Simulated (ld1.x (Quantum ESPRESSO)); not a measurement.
# A TM potential for rubidium, from input to tests

Task: generate the file, and judge it by its errors in other configurations, its logarithmic derivatives, its ghosts and its cutoff.

Method: ld1.x (Quantum ESPRESSO) 7.5, LDA (PW92), scalar-relativistic.

## 1. The design

Typed settings, in words:

```
element                 : rubidium (Rb, Z = 37)
type                    : norm-conserving Troullier–Martins (Kleinman–Bylander form)
frozen core             : [Kr]
valence charge          : 1
reference configuration : 5s1 5p0
partial waves           : 5s (bound): rc 2.90 bohr; 5p (bound, empty): rc 3.40 bohr; 4f channel at 0.25 Ry: rc 3.10 bohr; 4d channel at -0.05 Ry: rc 2.80 bohr
local potential         : the d channel
core correction         : not asked for
```

The outer shells as boxes (Hund's rule for the drawing; the calculation is spin-unpolarised):

```
[Kr] core
5s [↑ ]
5p [  ][  ][  ]
```

An earlier all-electron run gives the scale for the radii.

All-electron outer shells of the reference configuration (LDA (PW92), scalar-relativistic, ld1.x):

```
shell  level (eV)  outermost node (bohr)  outermost maximum (bohr)
   4p      -16.03                   0.64                      1.42
   5s       -2.36                   1.79                      4.22
   5p       -0.79                   2.20                      6.14
   4d       -0.03                   0.70                      6.45
```

## 2. Generation

File Rb.in:

```
 &input
   title='Rb', zed=37., rel=1, dft='PW', iswitch=3,
   config='[Kr] 4d-2 4f-2 5s1 5p0',
   nld=4, rlderiv=3.70, eminld=-2.0, emaxld=5.0, deld=0.02
 /
 &inputp
   pseudotype=2, tm=.true., lloc=2,
   nlcc=.false.,
   file_pseudopw='Rb.UPF', file_wfcaegen='ae.wfc', file_wfcncgen='nc.wfc', file_beta='beta', file_chi='chi'
 /
4
5S  1  0   1.00   0.00  2.90  2.90  0.0
5P  2  1   0.00   0.00  3.40  3.40  0.0
4F  4  3  -2.00   0.25  3.10  3.10  0.0
4D  3  2  -2.00  -0.05  2.80  2.80  0.0
 &test
   configts(1)='5s1 5p0'
 /
```

Run with:

```console
$ ld1.x < Rb.in > Rb.out
```

The output, Rb.out (without the banner and most projector matrices):

```text
     Program LD1 v.7.5
     --------------------------- All-electron run ----------------------------

     Rb
     scalar relativistic calculation

     atomic number is 37.00
     dft =PW   lsd =0 sic =0 latt =0  beta=0.20 tr2=1.0E-14
     Exchange-correlation= PW
                           (   1   4   0   0   0   0   0)
     mesh =1219 r(mesh) = 100.89517 a.u. xmin = -7.00 dx = 0.01250
     1 Ry =  13.60569312 eV, c = 137.03599908

     n l     nl                  e(Ry)          e(Ha)          e(eV)
     1 0     1S 1( 2.00)     -1103.2207      -551.6104    -15010.0827
     2 0     2S 1( 2.00)      -147.3996       -73.6998     -2005.4732
     2 1     2P 1( 6.00)      -130.7865       -65.3933     -1779.4412
     3 0     3S 1( 2.00)       -21.8287       -10.9144      -296.9950
     3 1     3P 1( 6.00)       -16.5016        -8.2508      -224.5155
     4 0     4S 1( 2.00)        -2.3498        -1.1749       -31.9704
     4 1     4P 1( 6.00)        -1.1784        -0.5892       -16.0328
     3 2     3D 1(10.00)        -7.6593        -3.8296      -104.2099
     5 0     5S 1( 1.00)        -0.1737        -0.0868        -2.3629
     5 1     5P 1( 0.00)        -0.0577        -0.0288        -0.7849

     final scf error:  7.6E-15 reached in  29 iterations

     Etot =   -5955.291706 Ry,   -2977.645853 Ha,  -81025.871407 eV

     Ekin =    6097.194899 Ry,    3048.597450 Ha,   82956.562707 eV
     Encl =  -14359.603921 Ry,   -7179.801961 Ha, -195372.364319 eV
     Eh   =    2501.242614 Ry,    1250.621307 Ha,   34031.139432 eV
     Exc  =    -194.125298 Ry,     -97.062649 Ha,   -2641.209227 eV

     normalization and overlap integrals

     s(1S/1S) =  1.000000  <r> =   0.0403  <r2> =    0.0022  r(max) =   0.0264
     s(2S/2S) =  1.000000  <r> =   0.1781  <r2> =    0.0374  r(max) =   0.1498
     s(2P/2P) =  1.000000  <r> =   0.1552  <r2> =    0.0295  r(max) =   0.1196
     s(3S/3S) =  1.000000  <r> =   0.5116  <r2> =    0.3008  r(max) =   0.4500
     s(3P/3P) =  1.000000  <r> =   0.5195  <r2> =    0.3156  r(max) =   0.4444
     s(4S/4S) =  1.000000  <r> =   1.4529  <r2> =    2.4118  r(max) =   1.2543
     s(4P/4P) =  1.000000  <r> =   1.7281  <r2> =    3.4777  r(max) =   1.4213
     s(3D/3D) =  1.000000  <r> =   0.5257  <r2> =    0.3388  r(max) =   0.3922
     s(5S/5S) =  1.000000  <r> =   5.1182  <r2> =   30.1227  r(max) =   4.2168
     s(5P/5P) =  1.000000  <r> =   7.3710  <r2> =   62.7581  r(max) =   6.1354

     ------------------------ End of All-electron run ------------------------

     --------------------- Generating NC pseudopotential ---------------------

      Generating local pot.: lloc=2, matching radius rcloc =   2.8000

      Wfc   5S  rcut= 2.898  Using Troullier-Martins method

      Wfc   5P  rcut= 3.367  Using Troullier-Martins method

      Wfc   4F  rcut= 3.124  Using Troullier-Martins method

     ------------------- End of pseudopotential generation -------------------

     [... the all-electron block is printed once more ...]


     Computing logarithmic derivative in   3.69822
     Computing logarithmic derivative in   3.69822
     Computing the partial wave expansion
     R is outside the sphere for l=    0 j= 0.00
     R is outside the sphere for l=    1 j= 0.00
       no projector for channel:   2
     R is outside the sphere for l=    3 j= 0.00

     ---------------------- Testing the pseudopotential ----------------------

     Rb
     scalar relativistic calculation

     atomic number is 37.00   valence charge is  1.00
     dft =PW   lsd =0 sic =0 latt =0  beta=0.20 tr2=1.0E-14
     mesh =1219 r(mesh) = 100.89517 xmin = -7.00 dx = 0.01250

     n l     nl             e AE (Ry)        e PS (Ry)    De AE-PS (Ry)
     1 0     5S   1( 1.00)       -0.17367       -0.17367       -0.00000
     2 1     5P   1( 0.00)       -0.05769       -0.05769       -0.00000

     eps = 9.5E-17  iter =  3

     Etot =   -5955.291706 Ry,   -2977.645853 Ha,  -81025.871407 eV
     Etotps =    -0.300406 Ry,      -0.150203 Ha,      -4.087231 eV

     Ekin =       0.106746 Ry,       0.053373 Ha,       1.452353 eV
     Encl =      -0.581433 Ry,      -0.290717 Ha,      -7.910805 eV
     Ehrt =       0.176286 Ry,       0.088143 Ha,       2.398497 eV
     Ecxc =      -0.165763 Ry,      -0.082881 Ha,      -2.255317 eV
     Epseu=       0.163758 Ry,       0.081879 Ha,       2.228041 eV

     ---------------------- End of pseudopotential test ----------------------
```

Wall time 1.2 s (1 thread of Neoverse-V2, shared host). This counts the later configuration tests of the new file too.

All-electron and pseudo partial waves u(r) = r·R(r), from the program's wave files:

```tsv
r (bohr)	5p AE	5p PS
0.170	-0.0126	0.0064
0.340	0.0765	0.0241
0.510	0.0504	0.0487
0.680	-0.0212	0.0743
0.850	-0.0860	0.0951
1.020	-0.1275	0.1074
1.190	-0.1450	0.1106
1.360	-0.1429	0.1068
1.530	-0.1266	0.0992
1.700	-0.1008	0.0910
1.870	-0.0691	0.0847
2.040	-0.0344	0.0817
2.210	0.0017	0.0830
2.380	0.0378	0.0893
2.550	0.0730	0.1013
2.720	0.1067	0.1192
2.890	0.1387	0.1425
3.060	0.1687	0.1693
3.230	0.1967	0.1967
3.400	0.2227	0.2227
3.570	0.2465	0.2465
3.740	0.2684	0.2684
3.910	0.2884	0.2884
4.080	0.3064	0.3064
4.250	0.3226	0.3226
4.420	0.3371	0.3371
```

## 3. Configuration tests

File Rb.test.in:

```
 &input
   title='Rb', zed=37., rel=1, dft='PW', iswitch=2,
   config='[Kr] 4d-2 4f-2 5s1 5p0'
 /
 &test
   file_pseudo='Rb.UPF', nconf=5,
   configts(1)='5s1 5p0',
   configts(2)='5s0.5 5p0',
   configts(3)='5s0 5p1',
   configts(4)='5s1 5p0', lsdts(4)=1,
   configts(5)='5s0.5 5p0', lsdts(5)=1
 /
```

Run with:

```console
$ ld1.x < Rb.test.in > Rb.test.out
```

Rb.test.out, the pseudopotential blocks:

```text
     ---------------------- Testing the pseudopotential ----------------------

     Rb
     scalar relativistic calculation

     atomic number is 37.00   valence charge is  1.00
     dft =PW   lsd =0 sic =0 latt =0  beta=0.20 tr2=1.0E-14
     mesh =1219 r(mesh) = 100.89517 xmin = -7.00 dx = 0.01250

     n l     nl             e AE (Ry)        e PS (Ry)    De AE-PS (Ry)
     1 0     5S   1( 1.00)       -0.17367       -0.17367       -0.00000
     2 1     5P   1( 0.00)       -0.05769       -0.05769       -0.00000

     eps = 5.0E-17  iter =  3

     Etot =   -5955.291706 Ry,   -2977.645853 Ha,  -81025.871407 eV
     Etotps =    -0.300406 Ry,      -0.150203 Ha,      -4.087231 eV

     Ekin =       0.106746 Ry,       0.053373 Ha,       1.452353 eV
     Encl =      -0.581433 Ry,      -0.290717 Ha,      -7.910805 eV
     Ehrt =       0.176286 Ry,       0.088143 Ha,       2.398497 eV
     Ecxc =      -0.165763 Ry,      -0.082881 Ha,      -2.255317 eV
     Epseu=       0.163758 Ry,       0.081879 Ha,       2.228041 eV

     ---------------------- End of pseudopotential test ----------------------

     ---------------------- Testing the pseudopotential ----------------------

     Rb
     scalar relativistic calculation

     atomic number is 37.00   valence charge is  1.00
     dft =PW   lsd =0 sic =0 latt =0  beta=0.20 tr2=1.0E-14
     mesh =1219 r(mesh) = 100.89517 xmin = -7.00 dx = 0.01250

     n l     nl             e AE (Ry)        e PS (Ry)    De AE-PS (Ry)
     1 0     5S   1( 0.50)       -0.31521       -0.30829       -0.00692  !
     2 1     5P   1( 0.00)       -0.17059       -0.16848       -0.00211

     eps = 4.6E-17  iter =  8

     Etot =   -5955.169869 Ry,   -2977.584934 Ha,  -81024.213730 eV
     Etotps =    -0.179806 Ry,      -0.089903 Ha,      -2.446383 eV
     dEtot_ae =       0.121837 Ry
     dEtot_ps =       0.120600 Ry,   Delta E=       0.001237 Ry

     Ekin =       0.061695 Ry,       0.030847 Ha,       0.839402 eV
     Encl =      -0.314993 Ry,      -0.157497 Ha,      -4.285699 eV
     Ehrt =       0.047153 Ry,       0.023577 Ha,       0.641550 eV
     Ecxc =      -0.071843 Ry,      -0.035921 Ha,      -0.977471 eV
     Epseu=       0.098182 Ry,       0.049091 Ha,       1.335836 eV

     ---------------------- End of pseudopotential test ----------------------

     ---------------------- Testing the pseudopotential ----------------------

     Rb
     scalar relativistic calculation

     atomic number is 37.00   valence charge is  1.00
     dft =PW   lsd =0 sic =0 latt =0  beta=0.20 tr2=1.0E-14
     mesh =1219 r(mesh) = 100.89517 xmin = -7.00 dx = 0.01250

     n l     nl             e AE (Ry)        e PS (Ry)    De AE-PS (Ry)
     1 0     5S   1( 0.00)       -0.22379       -0.20890       -0.01490  !
     2 1     5P   1( 1.00)       -0.10070       -0.09959       -0.00111

     eps = 2.8E-15  iter = 16

     Etot =   -5955.172783 Ry,   -2977.586392 Ha,  -81024.253382 eV
     Etotps =    -0.186509 Ry,      -0.093255 Ha,      -2.537589 eV
     dEtot_ae =       0.118923 Ry
     dEtot_ps =       0.113897 Ry,   Delta E=       0.005026 Ry

     Ekin =       0.125307 Ry,       0.062654 Ha,       1.704890 eV
     Encl =      -0.348571 Ry,      -0.174286 Ha,      -4.742555 eV
     Ehrt =       0.123059 Ry,       0.061529 Ha,       1.674301 eV
     Ecxc =      -0.120584 Ry,      -0.060292 Ha,      -1.640636 eV
     Epseu=       0.034281 Ry,       0.017140 Ha,       0.466411 eV

     ---------------------- End of pseudopotential test ----------------------

     ---------------------- Testing the pseudopotential ----------------------

     Rb
     scalar relativistic calculation

     atomic number is 37.00   valence charge is  1.00
     dft =PW   lsd =1 sic =0 latt =0  beta=0.20 tr2=1.0E-14
     mesh =1219 r(mesh) = 100.89517 xmin = -7.00 dx = 0.01250

     n l     nl             e AE (Ry)        e PS (Ry)    De AE-PS (Ry)
     1 0     5S   1( 1.00)       -0.18716       -0.18970        0.00255
     2 1     5P   1( 0.00)       -0.06603       -0.06568       -0.00035
     1 0     5S   2( 0.00)       -0.14601       -0.12033       -0.02568  !
     2 1     5P   2( 0.00)       -0.03748       -0.02783       -0.00965  !

     eps = 4.9E-15  iter = 10

     Etot =   -5955.301295 Ry,   -2977.650648 Ha,  -81026.001878 eV
     Etotps =    -0.313071 Ry,      -0.156536 Ha,      -4.259550 eV
     dEtot_ae =      -0.009589 Ry
     dEtot_ps =      -0.012665 Ry,   Delta E=       0.003076 Ry

     Ekin =       0.113464 Ry,       0.056732 Ha,       1.543755 eV
     Encl =      -0.597632 Ry,      -0.298816 Ha,      -8.131195 eV
     Ehrt =       0.180636 Ry,       0.090318 Ha,       2.457673 eV
     Ecxc =      -0.182634 Ry,      -0.091317 Ha,      -2.484858 eV
     Epseu=       0.173095 Ry,       0.086547 Ha,       2.355076 eV

     ---------------------- End of pseudopotential test ----------------------

     ---------------------- Testing the pseudopotential ----------------------

     Rb
     scalar relativistic calculation

     atomic number is 37.00   valence charge is  1.00
     dft =PW   lsd =1 sic =0 latt =0  beta=0.20 tr2=1.0E-14
     mesh =1219 r(mesh) = 100.89517 xmin = -7.00 dx = 0.01250

     n l     nl             e AE (Ry)        e PS (Ry)    De AE-PS (Ry)
     1 0     5S   1( 0.50)       -0.32593       -0.32244       -0.00349
     2 1     5P   1( 0.00)       -0.17845       -0.17669       -0.00176
     1 0     5S   2( 0.00)       -0.29801       -0.26804       -0.02997  !
     2 1     5P   2( 0.00)       -0.15619       -0.14316       -0.01302  !

     eps = 1.4E-16  iter =  9

     Etot =   -5955.173217 Ry,   -2977.586608 Ha,  -81024.259281 eV
     Etotps =    -0.184708 Ry,      -0.092354 Ha,      -2.513074 eV
     dEtot_ae =       0.118489 Ry
     dEtot_ps =       0.115698 Ry,   Delta E=       0.002791 Ry

     Ekin =       0.064114 Ry,       0.032057 Ha,       0.872309 eV
     Encl =      -0.320654 Ry,      -0.160327 Ha,      -4.362717 eV
     Ehrt =       0.047870 Ry,       0.023935 Ha,       0.651307 eV
     Ecxc =      -0.077867 Ry,      -0.038934 Ha,      -1.059437 eV
     Epseu=       0.101830 Ry,       0.050915 Ha,       1.385464 eV

     ---------------------- End of pseudopotential test ----------------------
```

Excitation and ionisation energies from 5s1 5p0, with the error of the potential. Spin-polarised rows fill open shells by Hund's rule and count from the unpolarised reference. The frozen-core shift comes from a second all-electron run, not shown, with the core orbitals held at their reference shape; it is that run's ΔE less the relaxed one.

```csv
valence configuration,charge,ΔE all-electron (eV),error AE − PS (meV),frozen-core shift (meV)
5s0.5 5p0,+0.5,1.658,+17,+4.0
5s0 5p1,0,1.618,+68,+9.1
5s1 5p0 (spin-polarised),0,-0.130,+42,+1.5
5s0.5 5p0 (spin-polarised),+0.5,1.612,+38,+4.8
```

## 4. Logarithmic derivatives

Taken from the files of the generation run. The phase is arctan(r·u′/u) with u = r·R, unwrapped, with energies in Ry. A pole is an energy at which the radial function vanishes at the test radius. The pseudo phase is shifted by a multiple of π to meet the all-electron one at the reference energy. Levels narrower than the energy grid can be missing from the poles. The last column is the largest difference on the grid between −1 and +1 Ry.

| channel | radius (bohr) | reference (Ry) | poles AE | poles PS | window around the reference with phases within 0.05 rad (Ry) | largest difference near zero (rad) |
| --- | --- | --- | --- | --- | --- | --- |
| s | 3.70 | -0.17 | 1.25 | -1.25, 1.19, 3.83 | -1.1 to 1.8 | 0.009 |
| p | 3.70 | -0.06 | -1.12, 1.99 | -0.15, 2.75 | -0.1 to 0.1 | 3.094 |
| d | 3.70 | -0.05 | 0.58, 3.48 | 0.58, 3.60 | below 1.5 | 0.005 |
| f | 3.70 | 0.25 | 2.09 | 2.13 | below 2.8 | 0.003 |

Phases (rad) along the scan:

```tsv
E (Ry)	p AE	p PS	s AE	s PS
-2.00	1.353	1.371	1.371	4.490
-1.52	1.276	1.342	1.323	4.432
-1.04	-1.691	1.298	1.247	1.270
-0.56	-1.862	1.221	1.060	1.064
-0.08	-2.060	-2.059	0.112	0.112
0.40	-2.917	-2.596	-1.230	-1.230
0.88	-4.293	-3.910	-1.486	-1.492
1.36	-4.580	-4.415	-1.590	-1.607
1.84	-4.688	-4.577	-1.667	-1.722
2.32	-4.758	-4.660	-1.759	-2.093
2.80	-4.826	-4.718	-1.955	-4.338
3.28	-4.927	-4.773	-2.994	-4.618
3.76	-5.204	-4.854	-4.309	-4.703
4.24	-6.823	-5.130	-4.535	-4.760
4.72	-7.565	-7.406	-4.619	-4.819
```

## 5. Cutoff and ghost test in a Bessel basis

This step uses the generator's waves and projectors in a separate script. Basis: spherical Bessel functions vanishing at 20 bohr, q² up to the cutoff; potential fixed at the reference.

All-electron valence levels (Ry): 5s -0.1737, 5p -0.0577. The lowest levels of each channel (Ry) by cutoff; the last column sums, over occupied levels, occupation times the distance from the level at 400 Ry. A positive value at high cutoff is not a bound level.

```tsv
cutoff (Ry)	s #1	s #2	p #1	p #2	f #1	d #1	Σ f·Δε (mRy)
6	-0.8081	-0.1659	-0.0590	0.0554	0.0843	0.0072	7.8
8	-1.1656	-0.1727	-0.0593	0.0549	0.0843	0.0037	1.0
10	-1.2396	-0.1731	-0.0614	-0.0120	0.0843	0.0021	0.5
12	-1.2578	-0.1732	-0.0954	-0.0550	0.0843	0.0010	0.5
400	-1.2606	-0.1737	-0.1464	-0.0573	0.0843	0.0003	0.0
```

The sum stays within 10 mRy from 6 Ry or less and within 1 mRy from 8 Ry. The sum leaves out empty levels, which can need more. Ghost test: ghost states, bound below the all-electron valence or empty levels of the same l: s at -17.2 eV, p at -1.99 eV.

## 6. Outcome

| quantity | value |
| --- | --- |
| cutoffs for 10 and 1 mRy, occupied levels | 6 Ry or less and 8 Ry |
| bound ghosts | s at -17.15 eV, p at -1.99 eV |
| largest test error (AE − PS), unpolarised tests | +68 meV, for 5s0 5p1 |
| largest phase difference near zero energy, channels read | 3.094 rad |

A bound ghost (s, p) makes it unfit for use: electrons can fall into a state that the atom doesn't have. The worst unpolarised test, 5s0 5p1, is off by 68 meV on 1.6 eV; by total energies transferability rates as fair. Freezing the core alone would shift it much less, so the error comes from the pseudisation. The potential is soft on the atom at that tolerance: the looser tolerance needs 6 Ry or less. Of the channels read, p scatters worst near zero energy, by up to 3.09 rad. A step near π is an extra or missing state, not a misfit of shape. The pseudo curves have poles with no partner nearby in the atom's: s at -1.25 Ry, p at -0.15 Ry. These are tests on the free atom; a crystal test is still owed.
